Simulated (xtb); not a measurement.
# C2H8O2Ti (TiH2(OMe)2): GFN1-xTB

What is the vertical singlet–triplet gap of C2H8O2Ti (TiH2(OMe)2) at GFN1-xTB? 

The calculation is run with xtb 6.7.1.

5 further runs of the same task are left out: 5 set aside as unsound or not needed.

## Step 1: The structure to begin with

The species is C2H8O2Ti (13 atoms), meant as a singlet with charge 0. As SMILES, `[H][Ti]([H])([O]C)[O]C`. Geometry: a GFN2-xTB relaxation, a rough one for these elements and not checked as a minimum. This is one conformer, not always the lowest.

Bond lengths: Ti1–O4 1.701 Å, O4–C5 1.386 Å, Ti1–O9 1.702 Å, O9–C10 1.386 Å, Ti1–H2 1.652 Å, Ti1–H3 1.652 Å, C5–H6 1.100 Å, C5–H7 1.103 Å, C5–H8 1.101 Å, C10–H11 1.100 Å, C10–H12 1.103 Å, C10–H13 1.101 Å. Some angles: Ti1–O4–C5 166.1°, O4–Ti1–O9 114.4°, Ti1–O9–C10 166.1°, H2–Ti1–O4 107.7°, H2–Ti1–O9 107.7°, H3–Ti1–O4 107.7°, H3–Ti1–O9 107.8°, O4–C5–H6 110.2°, O4–C5–H7 110.2°, O4–C5–H8 110.1°.

## Step 2: Energy and gradient at GFN1-xTB

Input file xcontrol:

```
$chrg 0
$spin 0
$end
```

Input file input.xyz:

```xyz
13
start
Ti     1.07356000    -0.00539000     0.76007000
H      1.03532000     0.04057000     2.41144000
H      2.62282000    -0.05914000     0.18830000
O      0.35792000     1.42728000     0.18527000
C     -0.44252000     2.38080000    -0.42477000
H     -0.75722000     3.13791000     0.30882000
H     -1.34028000     1.90642000    -0.85502000
H      0.11463000     2.88345000    -1.22978000
O      0.28729000    -1.43093000     0.26445000
C     -0.56324000    -2.37571000    -0.28892000
H      0.01501000    -3.12468000    -0.85021000
H     -1.27761000    -1.89064000    -0.97470000
H     -1.12568000    -2.88993000     0.50506000
```

The run is started by

```
xtb input.xyz --grad --gfn1 -I xcontrol -P 1 > xtb.out 2> xtb.err
```

Standard output:

```text
* xtb version 6.7.1
[...]
[WARNING] Please study the warnings concerning your input carefully
-1- prog_main_parseArguments: The use of '--gfn1' is discouraged, please use '--gfn 1' next time
########################################################################
[...]
          :  # basis functions                  42          :
[...]
          :  # electrons                        32          :
[...]
          :  Hamiltonian                  GFN1-xTB          :
[...]
          :  net charge                          0          :
          :  unpaired electrons                  0          :
[...]
   *** convergence criteria satisfied after 32 iterations ***
[...]
         ::                     SUMMARY                     ::
         :::::::::::::::::::::::::::::::::::::::::::::::::::::
         :: total energy             -19.347941376541 Eh    ::
         :: gradient norm              0.013744927023 Eh/a0 ::
         :: HOMO-LUMO gap              2.418435362322 eV    ::
         ::.................................................::
         :: SCC energy               -19.494518196392 Eh    ::
         :: -> electrostatic           0.116863245733 Eh    ::
         :: repulsion energy           0.150268186883 Eh    ::
         :: dispersion energy         -0.003691367032 Eh    ::
         :: halogen bond corr.         0.000000000000 Eh    ::
         :: add. restraining           0.000000000000 Eh    ::
         :: total charge              -0.000000000000 e     ::
         :::::::::::::::::::::::::::::::::::::::::::::::::::::
[...]
        16        2.0000           -0.4093370             -11.1386 (HOMO)
        17                         -0.3204612              -8.7202 (LUMO)
[...]
     #   Z sym  total        # sym  WBO       # sym  WBO       # sym  WBO
 ---------------------------------------------------------------------------
     1  22 Ti   4.402 --     4 O    1.158     9 O    1.158     2 H    0.921
                             3 H    0.921
     2   1 H    0.970 --     1 Ti   0.921
     3   1 H    0.970 --     1 Ti   0.921
     4   8 O    2.208 --     1 Ti   1.158     5 C    0.971
     5   6 C    3.925 --     4 O    0.971     6 H    0.969     8 H    0.968
                             7 H    0.966
     6   1 H    1.007 --     5 C    0.969
     7   1 H    1.006 --     5 C    0.966
     8   1 H    1.007 --     5 C    0.968
     9   8 O    2.208 --     1 Ti   1.158    10 C    0.971
    10   6 C    3.925 --     9 O    0.971    11 H    0.969    13 H    0.968
                            12 H    0.966
[...]
          | TOTAL ENERGY              -19.347941376541 Eh   |
          | GRADIENT NORM               0.013744927023 Eh/α |
          | HOMO-LUMO GAP               2.418435362322 eV   |
           -------------------------------------------------
[...]
```

Standard error:

```text
normal termination of xtb
```

Wall time 0.042 s (1 thread of Intel Xeon Platinum 8559C (Emerald Rapids), shared host).

## Step 3: The triplet

Input file .CHRG:

```
0
```

Input file .UHF:

```
2
```

Input file start.xyz:

```xyz
13
start
Ti     1.073560    -0.005390     0.760070
H      1.035320     0.040570     2.411440
H      2.622820    -0.059140     0.188300
O      0.357920     1.427280     0.185270
C     -0.442520     2.380800    -0.424770
H     -0.757220     3.137910     0.308820
H     -1.340280     1.906420    -0.855020
H      0.114630     2.883450    -1.229780
O      0.287290    -1.430930     0.264450
C     -0.563240    -2.375710    -0.288920
H      0.015010    -3.124680    -0.850210
H     -1.277610    -1.890640    -0.974700
H     -1.125680    -2.889930     0.505060
```

The run is started by

```
xtb --gfn 1 --grad --json -P 1 -- start.xyz > out.txt 2> xtb.err
```

Standard output:

```text
* xtb version 6.7.1
[...]
          :  # basis functions                  42          :
[...]
          :  # electrons                        32          :
[...]
          :  Hamiltonian                  GFN1-xTB          :
[...]
          :  net charge                          0          :
          :  unpaired electrons                  2          :
[...]
   *** convergence criteria satisfied after 22 iterations ***
[...]
         ::                     SUMMARY                     ::
         :::::::::::::::::::::::::::::::::::::::::::::::::::::
         :: total energy             -19.240475860087 Eh    ::
         :: gradient norm              0.026991796745 Eh/a0 ::
         :: HOMO-LUMO gap              0.510793254768 eV    ::
         ::.................................................::
         :: SCC energy               -19.387052679938 Eh    ::
         :: -> electrostatic           0.114601745795 Eh    ::
         :: repulsion energy           0.150268186883 Eh    ::
         :: dispersion energy         -0.003691367032 Eh    ::
         :: halogen bond corr.         0.000000000000 Eh    ::
         :: add. restraining           0.000000000000 Eh    ::
         :: total charge              -0.000000000050 e     ::
         :::::::::::::::::::::::::::::::::::::::::::::::::::::
[...]
        17        0.9999           -0.2957742              -8.0484 (HOMO)
        18        0.0001           -0.2770029              -7.5376 (LUMO)
[...]
     #   Z sym  total        # sym  WBO       # sym  WBO       # sym  WBO
 ---------------------------------------------------------------------------
     1  22 Ti   3.638 --     4 O    1.055     9 O    1.055     3 H    0.667
                             2 H    0.666
     2   1 H    0.922 --     1 Ti   0.666     3 H    0.103
     3   1 H    0.922 --     1 Ti   0.667     2 H    0.103
     4   8 O    2.218 --     1 Ti   1.055     5 C    0.983
     5   6 C    3.930 --     4 O    0.983     7 H    0.970     6 H    0.963
                             8 H    0.959
     6   1 H    1.007 --     5 C    0.963
     7   1 H    1.007 --     5 C    0.970
     8   1 H    1.007 --     5 C    0.959
     9   8 O    2.218 --     1 Ti   1.055    10 C    0.983
    10   6 C    3.930 --     9 O    0.983    12 H    0.970    11 H    0.963
                            13 H    0.959
[...]
          | TOTAL ENERGY              -19.240475860087 Eh   |
          | GRADIENT NORM               0.026991796745 Eh/α |
          | HOMO-LUMO GAP               0.510793254768 eV   |
           -------------------------------------------------
[...]
```

Standard error:

```text
normal termination of xtb
```

Run time: 0.046 s. Hardware: 1 thread of Intel Xeon Platinum 8559C (Emerald Rapids), shared host.

## Step 4: Results

At GFN1-xTB:

```
                                        quantity         value
                           singlet: total energy  -19.34794 Eh
                          singlet: dipole moment        4.49 D
                            singlet: HOMO energy     -11.14 eV
                            singlet: LUMO energy      -8.72 eV
                          singlet: HOMO–LUMO gap       2.42 eV
                      singlet: dispersion energy  -9.69 kJ/mol
               singlet: largest force on an atom    0.359 eV/Å
                           triplet: total energy  -19.24048 Eh
                          triplet: dipole moment        2.97 D
            triplet: HOMO energy (partly filled)      -8.05 eV
                            triplet: LUMO energy      -7.54 eV
                      triplet: dispersion energy  -9.69 kJ/mol
               triplet: largest force on an atom    0.891 eV/Å
vertical energy of the triplet above the singlet      2.924 eV
```

What this shows: The method runs without spin polarisation, so open shells lack the exchange term that lowers high spin: such gaps come out too high and can have the wrong sign. The largest force (singlet) is 0.36 eV/Å: the shape isn't a stationary point for this species at this level. At this shape the triplet lies 2.92 eV (67 kcal/mol) above the singlet. Mulliken charges (singlet) run from -0.52 on O9 to +0.83 on Ti1.
